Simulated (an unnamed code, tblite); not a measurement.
# C₄HCoO₄S: one state, many levels

One table from this session's results is given with a row withheld; the runs are named, their logs left out.

Program: unnamed code, Gaussian basis. Level of theory: as each input shows. These are calculated values, not measurements.

Plan: GFN1-xTB, GFN2-xTB, PBE-D4/def2-TZVP, r2SCAN-D4/def2-TZVP, B2PLYP/def2-TZVP, CAM-B3LYP-D4/def2-TZVP, PBE-D4/def2-SVP, PBE0-D4/def2-SVP, HF/6-31G, B3LYP-D4/6-31G, CCSD(T)/def2-SVP, MP2/def2-TZVP, RPA/def2-TZVP.

3 further runs of the same task are left out: 1 that didn't finish, 2 set aside as unsound or not needed. Runs told in other sessions of the task aren't counted.

### The structure

The geometry is that of the singlet, from an earlier relaxation (r2SCAN-D4/def2-SVP).

11 atoms, charge 0, spin multiplicity 1.

Bond lengths: Co1–S2 2.329 Å, Co1–C4 1.758 Å, Co1–C6 1.808 Å, Co1–C8 1.793 Å, Co1–C10 1.793 Å, S2–H3 1.354 Å, C4–O5 1.146 Å, C6–O7 1.144 Å, C8–O9 1.147 Å, C10–O11 1.147 Å. Angles: S2–Co1–C4 172.1°, S2–Co1–C6 89.4°, S2–Co1–C8 81.8°, S2–Co1–C10 81.8°, C4–Co1–C6 98.4°, C4–Co1–C8 94.9°, C4–Co1–C10 94.9°, C6–Co1–C8 114.4°, C6–Co1–C10 114.4°, C8–Co1–C10 128.0°, Co1–S2–H3 98.1°, Co1–C4–O5 179.8°, Co1–C6–O7 179.6°, Co1–C8–O9 178.7°, Co1–C10–O11 178.7°.

No spin-orbit coupling is included.

PBE0-D4/def2-TZVP was run before; its log isn't repeated, and its numbers join the tables.

The first run:

Tight binding, by tblite at 300 K electronic temperature and without a spin-polarisation term:

```python
tblite.interface.Calculator('GFN1-xTB', numbers, positions, charge=0, uhf=0).singlepoint()
```

Tight binding, by tblite at 300 K electronic temperature and without a spin-polarisation term:

```python
tblite.interface.Calculator('GFN2-xTB', numbers, positions, charge=0, uhf=0).singlepoint()
```

start.molden holds the orbitals of an earlier run on this state, given as this run's starting guess.

in.yaml

```yaml
crystal:
  periodic: [false, false, false]
  atoms:
    - {symbol: Co, position_ang: [0.115489, 0.000137, -0.142963]}
    - {symbol: S, position_ang: [-0.101139, 0.074168, 2.174369]}
    - {symbol: H, position_ang: [-1.451821, 0.016031, 2.240699]}
    - {symbol: C, position_ang: [0.038242, -0.067512, -1.898174]}
    - {symbol: O, position_ang: [-0.015441, -0.112063, -3.041884]}
    - {symbol: C, position_ang: [1.912529, 0.086086, 0.039844]}
    - {symbol: O, position_ang: [3.048921, 0.140488, 0.163644]}
    - {symbol: C, position_ang: [-0.718079, 1.582172, -0.014451]}
    - {symbol: O, position_ang: [-1.241732, 2.597222, 0.091974]}
    - {symbol: C, position_ang: [-0.576703, -1.635166, 0.102701]}
    - {symbol: O, position_ang: [-1.010255, -2.681563, 0.284233]}
basis:
  gaussian: {orbitals: def2-TZVP, initial_orbitals: start.molden}
hamiltonian: {xc: pbe, dispersion: d4}
scf: {omitted_lower_state_checks: [starts]}
output: {orbitals: {seedname: orbitals}}
```

The run is started by

```console
dft run in.yaml --threads 4 --pin off --events-out ev --progress --plain --max-ram 4787MiB
```

Steps of the session up to this table: PBE-D4/def2-TZVP; r2SCAN-D4/def2-TZVP; B2PLYP/def2-TZVP; CAM-B3LYP-D4/def2-TZVP; PBE-D4/def2-SVP; PBE0-D4/def2-SVP; HF/6-31G; B3LYP-D4/6-31G; CCSD(T)/def2-SVP; MP2/def2-TZVP; RPA/def2-TZVP.

One table of the session follows, with a row left open; its other results are not shown here.

It belongs to the step «Binding energy». 

| level | binding an atom (eV) |
| --- | --- |
| HF/6-31G | 1.976 |
| HF/def2-SVP | 2.683 |
| HF/def2-TZVP | 2.639 |
| PBE-D4/def2-SVP | 5.642 |
| PBE-D4/def2-TZVP | 5.505 |
| r2SCAN-D4/def2-TZVP | 5.210 |
| B3LYP-D4/6-31G | 4.604 |
| PBE0-D4/def2-SVP | 5.128 |
| PBE0-D4/def2-TZVP | 5.052 |
| CAM-B3LYP-D4/def2-TZVP | ? |
| MP2/def2-SVP | 5.202 |
| MP2/def2-TZVP | 5.437 |
| CCSD/def2-SVP | 4.603 |
| CCSD(T)/def2-SVP | 4.817 |

Q: Estimate the row for CAM-B3LYP-D4/def2-TZVP from the others.

**Answer.** binding an atom (eV): 5.008. In the column «binding an atom (eV)» it lies between CCSD(T)/def2-SVP (4.817) and PBE0-D4/def2-TZVP (5.052).

Caveats from the session: Free atoms were run apart at each level; binding is atoms less cluster, divided by the number of atoms, without zero-point or spin-orbit terms.

Time and hardware: 14 timed runs behind this (inputs of 11 atoms), on 1 to 4 threads of Arm Neoverse V1. Of these: B3LYP-D4/6-31G single point in the unnamed code, 3.3 s on 4 threads; PBE-D4/def2-TZVP single point in the unnamed code, 6 s on 4 threads; r2SCAN-D4/def2-TZVP single point in the unnamed code, 14 s on 4 threads; PBE0-D4/def2-TZVP single point in the unnamed code, 22 s on 4 threads; CCSD(T)/def2-SVP single point in the unnamed code, 2.8 min on 4 threads. Each time covers all that its run computed. The hosts were shared, and the unnamed code was a development build.
